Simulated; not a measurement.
**CH₂NOTe+: an energy map over bond length N1–Te2 and bond length N1–H6**

Aim: map the energy of CH₂NOTe, SMILES N[Te][C+]=O, charge +1 over two coordinates, and find its wells, ridges and stiffness.

Computed with an electronic-structure code. Level: RKS SPW92 (LDA)/def2-TZVP.

### 1 The starting structure

SMILES `N[Te][C+]=O`, 6 atoms, charge 1, spin multiplicity 1.

Atoms are counted from 1 here; the program's logs count them from 0.

Bond lengths: N1–Te2 1.967 Å, N1–H5 1.027 Å, N1–H6 1.027 Å, Te2–C3 2.211 Å, C3–O4 1.140 Å. Angles: Te2–N1–H5 120.7°, Te2–N1–H6 120.6°, H5–N1–H6 115.8°, N1–Te2–C3 98.5°, Te2–C3–O4 170.4°.

Coordinates:

```
N    -0.6146    1.1533   -0.2647
Te    0.8493    0.6529    0.9493
C     0.9445   -1.5049    0.4767
O     0.8515   -2.5801    0.1098
H    -0.4377    1.3012   -1.2657
H    -1.5929    0.9777   -0.0055
```

This geometry comes from a loose relaxation at PBE in a small basis, which is not shown.

### 2 Geometry optimisation

File input.yaml:

```yaml
crystal:
  periodic: [false, false, false]
  atoms:
    - { symbol: "N", position_ang: [-0.614648, 1.153282, -0.264675] }
    - { symbol: Te, position_ang: [0.849287, 0.65287, 0.949349] }
    - { symbol: C, position_ang: [0.944523, -1.504911, 0.476686] }
    - { symbol: O, position_ang: [0.851531, -2.580106, 0.10983] }
    - { symbol: H, position_ang: [-0.43775, 1.301158, -1.265654] }
    - { symbol: H, position_ang: [-1.592943, 0.977706, -0.005526] }
total_charge: 1
basis:
  gaussian: { orbitals: def2-TZVP }
hamiltonian:
  xc: lda
output:
  forces: true
relax:
  f_tol: 0.003
  max_steps: 120
```

Command:

```bash
$ dft run input.yaml --threads 1 --pin off --max-ram 2560MiB --backend cpu --events-out ev --progress --plain --runs-dir out
```

Standard output (excerpt; [...] marks lines left out):

```text
Warning: RAYON_NUM_THREADS=1 ignored (pool sized by the plan → 1); use --threads N
[...]
Functional definition: SPW92
[...]
960 factors; their error is unknown
[...]
mean field -11846.42504070 eV, -435.3480904503 hartree, gradient 2.6e-5 eV, S^2 0.000000; 0 other end points of the search recorded, 0 dependent functions left out
[...]
reference -11846.42507148 eV, -435.3480915816 hartree; 23, 23 occupied and 132, 132 virtual orbitals, 960 factors
relax step   1: F+E_penalty+E_count = -11846.42504070 eV  Δ(F+E_penalty+E_count) = +0.000e0 eV  max|allowed force component| = 1.426e0 eV/Å  Δτ_max = 0.0000 Å  (33 SCF iters, accepted)
[...]
relax step   7: F+E_penalty+E_count = -11846.49768481 eV  Δ(F+E_penalty+E_count) = -2.191e-5 eV  max|allowed force component| = 1.195e-2 eV/Å  Δτ_max = 0.0020 Å  (37 SCF iters, accepted)
[...]
relax step   8: F+E_penalty+E_count = -11846.49769568 eV  Δ(F+E_penalty+E_count) = -1.087e-5 eV  max|allowed force component| = 1.210e-3 eV/Å  Δτ_max = 0.0011 Å  (37 SCF iters, accepted)
960 factors; their error is unknown
[...]
mean field -11846.49769568 eV, -435.3507604718 hartree, gradient 2.1e-5 eV, S^2 0.000000; 1 other end points of the search recorded, 0 dependent functions left out
[...]
reference -11846.49772624 eV, -435.3507615948 hartree; 23, 23 occupied and 132, 132 virtual orbitals, 960 factors
Total energy: -11846.49772624 eV, -435.3507615948 hartree
Atom 0 at    -0.589416     1.088524    -0.258191 Å, force     0.001210    -0.001188     0.000746 eV/Å
Atom 1 at     0.845510     0.632209     0.939627 Å, force    -0.001020     0.000923    -0.000589 eV/Å
Atom 2 at     0.902724    -1.425037     0.458296 Å, force    -0.000485    -0.000575    -0.000573 eV/Å
Atom 3 at     0.811930    -2.491259     0.098288 Å, force     0.000167     0.000464     0.000294 eV/Å
Atom 4 at    -0.408070     1.261014    -1.248344 Å, force    -0.000675     0.000081     0.000676 eV/Å
Atom 5 at    -1.562678     0.934548     0.010334 Å, force     0.000802     0.000295    -0.000555 eV/Å
Dipole moment:    -0.234846    -0.018999    -0.220345 e Å
```

Wall time 21 s (1 thread of Intel Xeon Platinum 8375C at 2.90GHz (Ice Lake), shared host); peak memory 0.28 GiB.

Relaxation path:

```csv
step,energy from step 1 (eV),largest force component (eV/Å)
1,0.0000,1.4262
2,-0.0671,0.3096
3,-0.0714,0.1576
4,-0.0723,0.1236
5,-0.0725,0.0900
6,-0.0726,0.0248
7,-0.0726,0.0120
8,-0.0727,0.0012
```

Distances of close pairs at the start and the end, largest changes first:

```csv
bond,before (Å),after (Å),change (Å)
Te2–C3,2.211,2.114,-0.097
N1–Te2,1.967,1.924,-0.043
C3–O4,1.140,1.129,-0.011
N1–H5,1.027,1.021,-0.006
N1–H6,1.027,1.021,-0.006
```

### 3 Plan of the scan

- bond length N1–Te2: 15 values from 1.616 to 2.501 Å
- bond length N1–H6: 15 values from 0.837 to 1.532 Å

Nothing else is relaxed (all other coordinates rigid). Energies count from the relaxed molecule at the same level.

Below, 3 of the grid's runs; all are launched alike.

### 4 Point bond length N1–Te2 = 1.806 Å, bond length N1–H6 = 0.887 Å

File input.yaml:

```yaml
crystal:
  periodic: [false, false, false]
  atoms:
    - { symbol: "N", position_ang: [-0.589416, 1.088524, -0.258191] }
    - { symbol: Te, position_ang: [0.757464, 0.660208, 0.866129] }
    - { symbol: C, position_ang: [0.814677, -1.397038, 0.384798] }
    - { symbol: O, position_ang: [0.723883, -2.46326, 0.02479] }
    - { symbol: H, position_ang: [-0.40807, 1.261014, -1.248344] }
    - { symbol: H, position_ang: [-1.434695, 0.954796, -0.024976] }
total_charge: 1
basis:
  gaussian: { orbitals: def2-TZVP }
hamiltonian:
  xc: lda
output:
  forces: true
```

Command:

```bash
$ dft run input.yaml --threads 1 --pin off --max-ram 2560MiB --backend cpu --events-out ev --progress --plain --runs-dir out
```

Standard output (excerpt; [...] marks lines left out):

```text
Warning: RAYON_NUM_THREADS=1 ignored (pool sized by the plan → 1); use --threads N
[...]
[... 1 set-up line as earlier in the session ...]
[...]
960 factors; their error is unknown
[...]
mean field -11845.74715482 eV, -435.3231786039 hartree, gradient 5.9e-5 eV, S^2 0.000000; 0 other end points of the search recorded, 0 dependent functions left out
[...]
reference -11845.74718518 eV, -435.3231797195 hartree; 23, 23 occupied and 132, 132 virtual orbitals, 960 factors
Total energy: -11845.74718518 eV, -435.3231797195 hartree
Atom 0 at    -0.589416     1.088524    -0.258191 Å, force     5.383754     2.062426    -4.924629 eV/Å
Atom 1 at     0.757464     0.660208     0.866129 Å, force     3.259404    -0.858758     2.755751 eV/Å
Atom 2 at     0.814677    -1.397038     0.384798 Å, force    -0.002497    -0.153979    -0.033087 eV/Å
Atom 3 at     0.723883    -2.463260     0.024790 Å, force     0.023341     0.000072     0.018383 eV/Å
Atom 4 at    -0.408070     1.261014    -1.248344 Å, force    -0.145122     0.123550    -0.016598 eV/Å
Atom 5 at    -1.434695     0.954796    -0.024976 Å, force    -8.518880    -1.173311     2.200180 eV/Å
Dipole moment:    -0.233453     0.003461    -0.261484 e Å
```

Wall time 2.2 s (1 thread of Intel Xeon Platinum 8375C at 2.90GHz (Ice Lake), shared host); peak memory 0.18 GiB.

On the map this point reads 72 kJ/mol.

### 5 The run at bond length N1–Te2 = 1.932 Å, bond length N1–H6 = 1.036 Å

File input.yaml:

```yaml
crystal:
  periodic: [false, false, false]
  atoms:
    - { symbol: "N", position_ang: [-0.589416, 1.088524, -0.258191] }
    - { symbol: Te, position_ang: [0.851432, 0.630326, 0.94457] }
    - { symbol: C, position_ang: [0.908646, -1.426921, 0.463239] }
    - { symbol: O, position_ang: [0.817852, -2.493143, 0.103231] }
    - { symbol: H, position_ang: [-0.40807, 1.261014, -1.248344] }
    - { symbol: H, position_ang: [-1.576687, 0.932332, 0.0142] }
total_charge: 1
basis:
  gaussian: { orbitals: def2-TZVP }
hamiltonian:
  xc: lda
output:
  forces: true
```

Command:

```bash
$ dft run input.yaml --threads 1 --pin off --max-ram 2560MiB --backend cpu --events-out ev --progress --plain --runs-dir out
```

Standard output (excerpt; [...] marks lines left out):

```text
Warning: RAYON_NUM_THREADS=1 ignored (pool sized by the plan → 1); use --threads N
[...]
[... 1 set-up line as earlier in the session ...]
[...]
960 factors; their error is unknown
[...]
mean field -11846.49235563 eV, -435.3505642284 hartree, gradient 3.3e-5 eV, S^2 0.000000; 0 other end points of the search recorded, 0 dependent functions left out
[...]
reference -11846.49238622 eV, -435.3505653527 hartree; 23, 23 occupied and 132, 132 virtual orbitals, 960 factors
Total energy: -11846.49238622 eV, -435.3505653527 hartree
Atom 0 at    -0.589416     1.088524    -0.258191 Å, force    -0.411120    -0.119923     0.294624 eV/Å
Atom 1 at     0.851432     0.630326     0.944570 Å, force    -0.162681     0.039256    -0.138190 eV/Å
Atom 2 at     0.908646    -1.426921     0.463239 Å, force     0.001532     0.010479     0.003125 eV/Å
Atom 3 at     0.817852    -2.493143     0.103231 Å, force    -0.001993    -0.001090    -0.001752 eV/Å
Atom 4 at    -0.408070     1.261014    -1.248344 Å, force     0.003840    -0.009385    -0.002232 eV/Å
Atom 5 at    -1.576687     0.932332     0.014200 Å, force     0.570421     0.080662    -0.155574 eV/Å
Dipole moment:    -0.237419    -0.019931    -0.217662 e Å
```

Wall time 1.9 s (1 thread of Intel Xeon Platinum 8375C at 2.90GHz (Ice Lake), shared host); peak memory 0.18 GiB.

Energy on the map's scale: 0.5 kJ/mol.

### 6 Grid point bond length N1–Te2 = 1.743 Å, bond length N1–H6 = 1.135 Å

File input.yaml:

```yaml
crystal:
  periodic: [false, false, false]
  atoms:
    - { symbol: "N", position_ang: [-0.589416, 1.088524, -0.258191] }
    - { symbol: Te, position_ang: [0.71048, 0.67515, 0.826909] }
    - { symbol: C, position_ang: [0.767693, -1.382097, 0.345577] }
    - { symbol: O, position_ang: [0.676899, -2.448319, -0.01443] }
    - { symbol: H, position_ang: [-0.40807, 1.261014, -1.248344] }
    - { symbol: H, position_ang: [-1.67103, 0.917406, 0.040229] }
total_charge: 1
basis:
  gaussian: { orbitals: def2-TZVP }
hamiltonian:
  xc: lda
output:
  forces: true
```

Command:

```bash
$ dft run input.yaml --threads 1 --pin off --max-ram 2560MiB --backend cpu --events-out ev --progress --plain --runs-dir out
```

Standard output (excerpt; [...] marks lines left out):

```text
Warning: RAYON_NUM_THREADS=1 ignored (pool sized by the plan → 1); use --threads N
[...]
[... 1 set-up line as earlier in the session ...]
[...]
960 factors; their error is unknown
[...]
mean field -11845.67489536 eV, -435.3205231177 hartree, gradient 1.7e-5 eV, S^2 0.000000; 0 other end points of the search recorded, 0 dependent functions left out
[...]
reference -11845.67492609 eV, -435.3205242471 hartree; 23, 23 occupied and 132, 132 virtual orbitals, 960 factors
Total energy: -11845.67492609 eV, -435.3205242471 hartree
Atom 0 at    -0.589416     1.088524    -0.258191 Å, force    -8.384439     1.036456    -3.529694 eV/Å
Atom 1 at     0.710480     0.675150     0.826909 Å, force     5.720846    -1.571853     4.861179 eV/Å
Atom 2 at     0.767693    -1.382097     0.345577 Å, force     0.087894    -0.240455     0.005470 eV/Å
Atom 3 at     0.676899    -2.448319    -0.014430 Å, force     0.000087    -0.061178    -0.011102 eV/Å
Atom 4 at    -0.408070     1.261014    -1.248344 Å, force    -0.440466     0.140932    -0.118362 eV/Å
Atom 5 at    -1.671030     0.917406     0.040229 Å, force     3.016077     0.696098    -1.207491 eV/Å
Dipole moment:    -0.346339     0.028959    -0.267669 e Å
```

Run time: 2 s. Hardware: 1 thread of Intel Xeon Platinum 8375C at 2.90GHz (Ice Lake), shared host; peak memory 0.18 GiB.

That is 79 kJ/mol from the zero.

### 7 All points together

225 points were computed. Energies in kJ/mol, from the relaxed molecule at the same level:

| bond length N1–H6 (Å) ↓, bond length N1–Te2 (Å) → | 1.616 | 1.679 | 1.743 | 1.806 | 1.869 | 1.932 | 1.996 | 2.059 | 2.122 | 2.185 | 2.248 | 2.312 | 2.375 | 2.438 | 2.501 |
| --- | --- | --- | --- | --- | --- | --- | --- | --- | --- | --- | --- | --- | --- | --- | --- |
| 1.532 | 410 | 321 | 263 | 230 | 215 | 213 | 220 | 234 | 253 | 276 | 300 | 325 | 350 | 375 | 399 |
| 1.482 | 388 | 298 | 239 | 206 | 190 | 187 | 194 | 209 | 227 | 250 | 274 | 299 | 325 | 349 | 373 |
| 1.433 | 365 | 274 | 215 | 181 | 165 | 162 | 169 | 183 | 202 | 224 | 248 | 273 | 299 | 324 | 348 |
| 1.383 | 341 | 250 | 190 | 156 | 139 | 136 | 143 | 156 | 175 | 197 | 221 | 247 | 272 | 298 | 322 |
| 1.334 | 318 | 226 | 166 | 131 | 114 | 110 | 117 | 131 | 149 | 171 | 196 | 221 | 247 | 272 | 297 |
| 1.284 | 295 | 202 | 141 | 106 | 89 | 85 | 91 | 105 | 124 | 146 | 170 | 196 | 221 | 247 | 271 |
| 1.234 | 272 | 179 | 118 | 82 | 65 | 61 | 67 | 81 | 100 | 122 | 146 | 172 | 197 | 223 | 248 |
| 1.185 | 252 | 159 | 97 | 61 | 44 | 40 | 46 | 59 | 78 | 100 | 124 | 150 | 176 | 202 | 226 |
| 1.135 | 235 | 141 | 79 | 43 | 25 | 21 | 27 | 41 | 59 | 81 | 106 | 132 | 158 | 183 | 208 |
| 1.085 | 223 | 128 | 66 | 30 | 12 | 7 | 13 | 27 | 46 | 68 | 92 | 118 | 144 | 170 | 195 |
| 1.036 | 217 | 122 | 60 | 23 | 5 | 1 | 7 | 20 | 39 | 61 | 85 | 111 | 137 | 163 | 189 |
| 0.986 | 220 | 125 | 62 | 25 | 7 | 3 | 9 | 22 | 41 | 63 | 88 | 114 | 140 | 166 | 191 |
| 0.937 | 235 | 140 | 77 | 40 | 22 | 18 | 24 | 37 | 56 | 78 | 103 | 129 | 155 | 181 | 207 |
| 0.887 | 267 | 172 | 109 | 72 | 54 | 50 | 56 | 69 | 88 | 110 | 135 | 161 | 188 | 214 | 240 |
| 0.837 | 323 | 228 | 165 | 128 | 110 | 106 | 112 | 125 | 144 | 167 | 191 | 218 | 244 | 271 | 296 |

The largest force on an atom (eV/Å) at each point:

```tsv
bond length N1–H6 (Å) ↓, bond length N1–Te2 (Å) →	1.616	1.679	1.743	1.806	1.869	1.932	1.996	2.059	2.122	2.185	2.248	2.312	2.375	2.438	2.501
1.532	18.9	13.5	9.6	7.0	5.5	5.2	5.2	5.3	5.3	5.3	5.3	5.3	5.3	5.3	5.3
1.482	19.2	13.8	9.8	7.2	5.7	5.3	5.4	5.4	5.4	5.4	5.4	5.4	5.4	5.4	5.4
1.433	19.4	14.0	10.0	7.4	5.8	5.4	5.4	5.5	5.5	5.5	5.5	5.5	5.5	5.5	5.4
1.383	19.6	14.2	10.2	7.5	5.9	5.4	5.5	5.5	5.5	5.5	5.5	5.5	5.5	5.5	5.4
1.334	19.7	14.2	10.2	7.6	5.9	5.3	5.4	5.4	5.4	5.4	5.4	5.4	5.4	5.4	5.3
1.284	19.8	14.2	10.2	7.5	5.8	5.1	5.2	5.2	5.2	5.2	5.2	5.2	5.2	5.2	5.1
1.234	19.7	14.1	10.0	7.2	5.5	4.8	4.8	4.8	4.8	4.8	4.8	4.8	4.8	4.8	4.8
1.185	19.5	13.9	9.7	6.8	5.0	4.2	4.3	4.3	4.3	4.3	4.3	4.3	4.3	4.2	4.2
1.135	19.1	13.4	9.2	6.2	4.3	3.4	3.4	3.4	3.4	3.8	4.1	4.2	4.3	4.2	4.1
1.085	18.5	12.7	8.4	5.3	3.2	2.2	2.2	2.6	3.3	3.8	4.1	4.2	4.3	4.2	4.1
1.036	18.5	12.4	7.8	4.3	1.9	0.6	1.6	2.6	3.3	3.8	4.1	4.2	4.3	4.2	4.1
0.986	18.6	12.5	7.8	4.3	1.7	1.8	2.7	3.4	3.9	4.3	4.4	4.5	4.5	4.4	4.3
0.937	18.6	12.5	7.8	4.7	4.7	4.8	5.5	6.1	6.6	6.9	7.0	7.1	7.0	7.0	6.9
0.887	18.7	12.5	8.9	8.9	8.9	8.9	9.6	10.2	10.6	10.8	11.0	11.0	11.0	11.0	10.9
0.837	18.7	14.5	14.5	14.5	14.5	14.6	15.3	15.8	16.2	16.4	16.5	16.6	16.6	16.5	16.4
```

### 8 Outcome

| quantity | value |
| --- | --- |
| lowest point | bond length N1–Te2 = 1.932 Å, bond length N1–H6 = 1.036 Å, 0.5 kJ/mol |
| highest computed point | bond length N1–Te2 = 1.616 Å, bond length N1–H6 = 1.532 Å, 410 kJ/mol above the lowest |
| largest force on an atom (eV/Å) | 0.6 at bond length N1–Te2 = 1.932 Å, bond length N1–H6 = 1.036 Å to 19.8 at bond length N1–Te2 = 1.616 Å, bond length N1–H6 = 1.284 Å; 0.6 at the lowest point |
| time for the whole task | 8.7 min on 1 thread, shared host |

What this shows: The lowest computed point is at bond length N1–Te2 = 1.932 Å, bond length N1–H6 = 1.036 Å, 0.5 kJ/mol from the relaxed molecule at the same level. No other kind of well shows on this grid. The highest computed point, bond length N1–Te2 = 1.616 Å, bond length N1–H6 = 1.532 Å, lies 410 kJ/mol above the lowest. Round the minimum the two coordinates are nearly uncoupled.
